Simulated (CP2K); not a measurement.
# C2H9NSi2 (SMILES CN1C[SiH2][SiH2]1) at PM3, part 2 of 2

CP2K 2026.2. Earlier steps stand in the parts before.

## (3) The distorted shape, same level

Input file qs.inp:

```
&GLOBAL
  PROJECT_NAME qs
  RUN_TYPE ENERGY
  PRINT_LEVEL MEDIUM
&END

&FORCE_EVAL
  METHOD QS
  &DFT
    ! Quickstep
    &QS
      METHOD PM3
      EPS_DEFAULT 1.0E-10
      &SE
        &COULOMB
          CUTOFF [angstrom] 50
          RC_RANGE [angstrom] 0
        &END
        &EXCHANGE
          CUTOFF [angstrom] 50
          RC_RANGE [angstrom] 0
        &END
      &END
    &END
    &POISSON
      PERIODIC NONE
      POISSON_SOLVER ANALYTIC
    &END
    ! SCF settings
    &SCF
      SCF_GUESS ATOMIC
      EPS_SCF 1.0E-06
      MAX_SCF 40
      &OT
        MINIMIZER DIIS
        PRECONDITIONER FULL_ALL
      &END
      &OUTER_SCF
        EPS_SCF 1.0E-06
        MAX_SCF 8
      &END
    &END
    ! extra output
    &PRINT
      &MOMENTS
        PERIODIC F
        REFERENCE COM
        MAX_MOMENT 1
      &END
      &MO_CUBES
        NLUMO 1
        NHOMO -1
        WRITE_CUBE F
      &END
      &HIRSHFELD OFF
      &END
    &END
  &END
  &SUBSYS
    &CELL
      ABC 21.3 20.3 20
      PERIODIC NONE
    &END
    &COORD
      C     -1.664659     0.609754    -0.584897
      N     -0.570886     0.057765     0.224577
      C      0.162061    -0.960978    -0.638909
      Si     1.659622    -1.042877     0.692981
      Si     0.600269     0.967115     1.047517
      H     -1.264066     1.285064    -1.541188
      H     -2.274109     1.262131     0.022581
      H     -2.253127    -0.168695    -1.066375
      H      0.509195    -0.406540    -1.471576
      H     -0.312158    -1.921669    -0.817766
      H      1.434322    -2.201754     1.731613
      H      3.036616    -1.035027     0.132637
      H      0.986012     2.054887     0.212323
      H      0.152003     1.203259     2.417192
    &END
    &TOPOLOGY
      &CENTER_COORDINATES
      &END
    &END
  &END
&END
```

Launch:

```console
$ OMP_NUM_THREADS=1 cp2k.psmp qs.inp > qs.out
```

Output:

```text
CP2K| version string:                                       CP2K version 2026.2
 CP2K| Input file name                                                    qs.inp

 GLOBAL| Basis set file name                                           BASIS_SET
 GLOBAL| Potential file name                                           POTENTIAL
 GLOBAL| Coordinate file name                                      __STD_INPUT__
 GLOBAL| Method name                                                        CP2K
 GLOBAL| Project name                                                         qs
 GLOBAL| Run type                                                         ENERGY
 GLOBAL| FFT library                                                       FFTW3
 GLOBAL| Diagonalization library                                       ScaLAPACK
 GLOBAL| Global print level                                               MEDIUM
 GLOBAL| Total number of message passing processes                             1
 GLOBAL| Number of threads for this process                                    1
 GLOBAL| CPU model name           Intel(R) Xeon(R) Platinum 8259CL CPU @ 2.50GHz

 CELL| Volume [angstrom^3]:                                          8647.800000
 CELL| Vector a [angstrom]:      21.300     0.000     0.000   |a| =    21.300000
 CELL| Vector b [angstrom]:       0.000    20.300     0.000   |b| =    20.300000
 CELL| Vector c [angstrom]:       0.000     0.000    20.000   |c| =    20.000000
 CELL| Angle (b,c), alpha [degree]:                                    90.000000
 CELL| Angle (a,c), beta  [degree]:                                    90.000000
 CELL| Angle (a,b), gamma [degree]:                                    90.000000
 CELL| Numerically orthorhombic:                                             YES
 CELL| Periodicity                                                          NONE

 GENERATE|  Preliminary Number of Bonds generated:                             0
 GENERATE|  Achieved consistency in connectivity generation.

                                   2008 - 2015

 SEMIEMPIRICAL|                             Coulomb Integral cutoff/taper values
 SEMIEMPIRICAL| Cutoff [a.u.]                                             94.486
 SEMIEMPIRICAL| Taper  [a.u.]                                             94.486
 SEMIEMPIRICAL| Range  [a.u.]                                              0.000

 SEMIEMPIRICAL|                            Exchange Integral cutoff/taper values
 SEMIEMPIRICAL| Cutoff [a.u.]                                             94.486
 SEMIEMPIRICAL| Taper  [a.u.]                                             94.486
 SEMIEMPIRICAL| Range  [a.u.]                                              0.000

 ATOMIC KIND INFORMATION

  1. Atomic kind: C                                     Number of atoms:       2

     Orbital Basis Set                                             Carbon_STO-6G

       Number of orbital shell sets:                                           2
       Number of orbital shells:                                               2
       Number of primitive Cartesian functions:                               12
       Number of Cartesian basis functions:                                    4
       Number of spherical basis functions:                                    4
       Norm type:                                                              2

     AE Potential information for                                         Carbon
       Gaussian exponent of the core charge distribution:               3.373250
       Electronic configuration (s p d ...):                       2   2   0   0

  2. Atomic kind: N                                     Number of atoms:       1

     Orbital Basis Set                                           Nitrogen_STO-6G

       Number of orbital shell sets:                                           2
       Number of orbital shells:                                               2
       Number of primitive Cartesian functions:                               12
       Number of Cartesian basis functions:                                    4
       Number of spherical basis functions:                                    4
       Norm type:                                                              2

     AE Potential information for                                       Nitrogen
       Gaussian exponent of the core charge distribution:               3.555556
       Electronic configuration (s p d ...):                       2   3   0   0

  3. Atomic kind: Si                                    Number of atoms:       2

     Orbital Basis Set                                            Silicon_STO-6G

       Number of orbital shell sets:                                           2
       Number of orbital shells:                                               2
       Number of primitive Cartesian functions:                               12
       Number of Cartesian basis functions:                                    4
       Number of spherical basis functions:                                    4
       Norm type:                                                              2

     AE Potential information for                                        Silicon
       Gaussian exponent of the core charge distribution:               1.623245
       Electronic configuration (s p d ...):                       2   2   0   0

  4. Atomic kind: H                                     Number of atoms:       9

     Orbital Basis Set                                           Hydrogen_STO-6G

       Number of orbital shell sets:                                           1
       Number of orbital shells:                                               1
       Number of primitive Cartesian functions:                                6
       Number of Cartesian basis functions:                                    1
       Number of spherical basis functions:                                    1
       Norm type:                                                              2

     AE Potential information for                                       Hydrogen
       Gaussian exponent of the core charge distribution:              12.500000
       Electronic configuration (s p d ...):                       1   0   0   0

 MOLECULE KIND INFORMATION

 All atoms are their own molecule, skipping detailed information

 TOTAL NUMBERS AND MAXIMUM NUMBERS

  Total number of            - Atomic kinds:                                   4
                             - Atoms:                                         14
                             - Shell sets:                                    19
                             - Shells:                                        19
                             - Primitive Cartesian functions:                114
                             - Cartesian basis functions:                     29
                             - Spherical basis functions:                     29

  Maximum angular momentum of the orbital basis functions:                     1

 MODULE QUICKSTEP: ATOMIC COORDINATES IN ANGSTROM

   Atom Kind Element         X             Y             Z       Z(eff)     Mass
      1    1 C     6      8.604088     10.833188      8.977101   4.0000  12.0107
      2    2 N     7      9.697861     10.281199      9.786575   5.0000  14.0067
      3    1 C     6     10.430808      9.262456      8.923089   4.0000  12.0107
      4    3 Si   14     11.928369      9.180557     10.254979   4.0000  28.0855
      5    3 Si   14     10.869016     11.190549     10.609515   4.0000  28.0855
      6    4 H     1      9.004681     11.508498      8.020810   1.0000   1.0079
[... 6 lines of this table left out ...]
     13    4 H     1     11.254759     12.278321      9.774321   1.0000   1.0079
     14    4 H     1     10.420750     11.426693     11.979190   1.0000   1.0079

 SCF PARAMETERS         Density guess:                                    ATOMIC
                        --------------------------------------------------------
                        max_scf:                                              40
                        max_scf_history:                                       0
                        max_diis:                                              4
                        --------------------------------------------------------
                        eps_scf:                                        1.00E-06
                        eps_scf_history:                                0.00E+00
                        eps_diis:                                       0.00E+00
                        eps_eigval:                                     1.00E-05
                        --------------------------------------------------------
                        level_shift [a.u.]:                             0.000000
                        --------------------------------------------------------
                        Outer loop SCF in use
                        No variables optimised in outer loop
                        eps_scf                                         1.00E-06
                        max_scf                                                8
                        No outer loop optimization
                        step_size                                       5.00E-01

 PW_GRID| Information for grid number                                          1
 PW_GRID| Cutoff [a.u.]                                                      1.0
 PW_GRID| spherical cutoff:                                                   NO
 PW_GRID|   Bounds   1            -10       9                Points:          20
 PW_GRID|   Bounds   2             -9       8                Points:          18
 PW_GRID|   Bounds   3             -9       8                Points:          18
 PW_GRID| Volume element (a.u.^3)   9.006         Volume (a.u.^3)     58358.2478
 PW_GRID| Grid span                                                    FULLSPACE

 POISSON| Solver                                                        ANALYTIC
 POISSON| Periodicity                                                       NONE

 Extrapolation method: initial_guess

 Number of electrons:                                                         30
 Number of occupied orbitals:                                                 15
 Number of molecular orbitals:                                                15

 Number of orbital functions:                                                 29
 Number of independent orbital functions:                                     29

 SCF WAVEFUNCTION OPTIMIZATION

  ----------------------------------- OT ---------------------------------------
  Minimizer      : DIIS                : direct inversion
                                         in the iterative subspace
                                         using   7 DIIS vectors
                                         safer DIIS on
  Preconditioner : FULL_ALL            : diagonalization, state selective
  Precond_solver : DEFAULT
  stepsize       :    0.15000000                  energy_gap     :    0.08000000
  eps_taylor     :   0.10000E-15                  max_taylor     :             4
  ----------------------------------- OT ---------------------------------------

  Step     Update method      Time    Convergence         Total energy    Change
  ------------------------------------------------------------------------------
     1 OT DIIS     0.15E+00    0.0     0.30209142       -19.5191716770 -1.95E+01
     2 OT DIIS     0.15E+00    0.0     0.29870896       -21.3740306184 -1.85E+00
     3 OT DIIS     0.15E+00    0.0     0.20884106       -23.4528914887 -2.08E+00
     4 OT DIIS     0.15E+00    0.0     0.12212034       -24.1355213183 -6.83E-01
     5 OT DIIS     0.15E+00    0.0     0.10446330       -24.4566039979 -3.21E-01
     6 OT DIIS     0.15E+00    0.0     0.07025269       -24.6210399635 -1.64E-01
[... 32 lines of this table left out ...]
    39 OT SD       0.15E+00    0.0     0.00133099       -24.8354463302 -1.35E-05
    40 OT SD       0.15E+00    0.0     0.00169443       -24.8355525298 -1.06E-04

  Leaving inner SCF loop after reaching    40 steps.

  Core-core repulsion energy [eV]:                           2044.58637838067079
  Core Hamiltonian energy [eV]:                              -992.74000130910770
  Two-electron integral energy [eV]:                        -3455.31226049831230
  Electronic energy [eV]:                                   -2720.39613155826373

  Total energy [eV]:                                         -675.80975317759305

  Atomic reference energy [eV]:                               682.76572945636133
  Heat of formation [kcal/mol]:                               160.40863640323633

  outer SCF iter =    1 RMS gradient =   0.17E-02 energy =        -24.8355525298

  ----------------------------------- OT ---------------------------------------
  Minimizer      : DIIS                : direct inversion
                                         in the iterative subspace
                                         using   7 DIIS vectors
                                         safer DIIS on
  Preconditioner : FULL_ALL            : diagonalization, state selective
  Precond_solver : DEFAULT
  stepsize       :    0.15000000                  energy_gap     :    0.08000000
  eps_taylor     :   0.10000E-15                  max_taylor     :             4
  ----------------------------------- OT ---------------------------------------

  Step     Update method      Time    Convergence         Total energy    Change
  ------------------------------------------------------------------------------
     1 OT DIIS     0.15E+00    0.1     0.00342329       -24.8356299941 -7.75E-05
     2 OT SD       0.15E+00    0.0     0.00405620       -24.8364274008 -7.97E-04
     3 OT SD       0.15E+00    0.0     0.00591784       -24.8377298226 -1.30E-03
     4 OT SD       0.15E+00    0.0     0.00907487       -24.8406158360 -2.89E-03
     5 OT SD       0.15E+00    0.0     0.01413357       -24.8474783166 -6.86E-03
     6 OT SD       0.15E+00    0.0     0.02212241       -24.8642023201 -1.67E-02
[... 14 lines of this table left out ...]
    21 OT DIIS     0.15E+00    0.0     0.00000172       -25.0476016751 -6.17E-10
    22 OT DIIS     0.15E+00    0.0     0.00000043       -25.0476016755 -3.90E-10

  *** SCF run converged in    22 steps ***

  Core-core repulsion energy [eV]:                           2044.58637838067079
  Core Hamiltonian energy [eV]:                              -998.86640862773027
  Two-electron integral energy [eV]:                        -3454.59974726070323
  Electronic energy [eV]:                                   -2726.16628225808154

  Total energy [eV]:                                         -681.57990387741097

  Atomic reference energy [eV]:                               682.76572945636133
  Heat of formation [kcal/mol]:                                27.34578965027440

  outer SCF iter =    2 RMS gradient =   0.43E-06 energy =        -25.0476016755
  outer SCF loop converged in   2 iterations or   62 steps

 POPULATION ANALYSIS

  # Atom   Element   Kind        Atomic population                    Net charge
       1      C         1                 4.069117                     -0.069117
       3      C         1                 4.186963                     -0.186963
       2      N         2                 5.219196                     -0.219196
       4      Si        3                 3.734198                      0.265802
       5      Si        3                 3.596500                      0.403500
       6      H         4                 0.998975                      0.001025
[... 6 lines of this table left out ...]
      13      H         4                 1.135307                     -0.135307
      14      H         4                 1.098216                     -0.098216
 # Total charge                          30.000000                     -0.000000

 SE_DIPOLE| Dipole type                                             non-periodic
 SE_DIPOLE| Moment [a.u.]          -0.17966204      -0.13037060       0.23584626
 SE_DIPOLE| Moment [Debye]         -0.45665530      -0.33136897       0.59946133
 SE_DIPOLE| Derivative [a.u.]       0.00000000       0.00000000       0.00000000

 *** WARNING in qs_scf_post_se.F:140 :: Printing of MO cube files not ***
 *** implemented for Semi-Empirical method.                           ***

 ENERGY| Total FORCE_EVAL ( QS ) energy [hartree]            -25.047601675472727

 MEMORY| Estimated peak process memory [MiB]                                 188

 -------------------------------------------------------------------------------
 ----                             MULTIGRID INFO                            ----
 -------------------------------------------------------------------------------
 total grid count     :          1806              cutoff [a.u.]            1.00

 -------------------------------------------------------------------------------
 -                                                                             -
 -                                T I M I N G                                  -
 -                                                                             -
 -------------------------------------------------------------------------------
 SUBROUTINE                       CALLS  ASD         SELF TIME        TOTAL TIME
                                MAXIMUM       AVERAGE  MAXIMUM  AVERAGE  MAXIMUM
 CP2K                                 1  1.0    0.006    0.006    1.040    1.040
 qs_energies                          1  2.0    0.000    0.000    1.023    1.023
 scf_env_do_scf                       1  3.0    0.000    0.000    1.016    1.016
 scf_env_do_scf_inner_loop           62  4.0    0.004    0.004    0.984    0.984
 qs_scf_new_mos                      62  5.0    0.001    0.001    0.893    0.893
 qs_scf_loop_do_ot                   62  6.0    0.001    0.001    0.893    0.893
 ot_scf_mini                         62  7.0    0.001    0.001    0.851    0.851
 dbcsr_multiply_generic            1383 10.3    0.046    0.046    0.777    0.777
 ot_mini                             62  8.0    0.001    0.001    0.572    0.572
 qs_ot_get_derivative                62  9.0    0.001    0.001    0.445    0.445
 make_m2s                          2766 11.3    0.025    0.025    0.373    0.373
 qs_ot_get_derivative_diag           58 10.0    0.002    0.002    0.319    0.319
 make_images                       2766 12.3    0.052    0.052    0.233    0.233
 qs_ot_get_p                         64  7.9    0.000    0.000    0.210    0.210
 multiply_cannon                   1383 11.3    0.096    0.096    0.185    0.185
 -------------------------------------------------------------------------------

 -------------------------------------------------------------------------------
```

Run time: 2.2 s. Hardware: 1 thread of Intel Xeon Platinum 8259CL at 2.50GHz (Skylake/Cascade Lake), shared host; peak memory 0.19 GiB.

## (4) Summary of results

This closing draws on all 2 parts.

Level: PM3.

| quantity | value |
| --- | --- |
| first shape: total energy | -25.05533 Eh |
| first shape: dipole moment | 0.96 D |
| first shape: heat of formation | 22.5 kcal/mol |
| distorted shape: total energy | -25.04760 Eh |
| distorted shape: dipole moment | 0.82 D |
| distorted shape: heat of formation | 27.3 kcal/mol |
| energy change with the atoms displaced | 0.210 eV |

With the atoms displaced the energy rises by 0.21 eV (4.9 kcal/mol). The first shape isn't relaxed at this level, so the change isn't measured from a minimum.
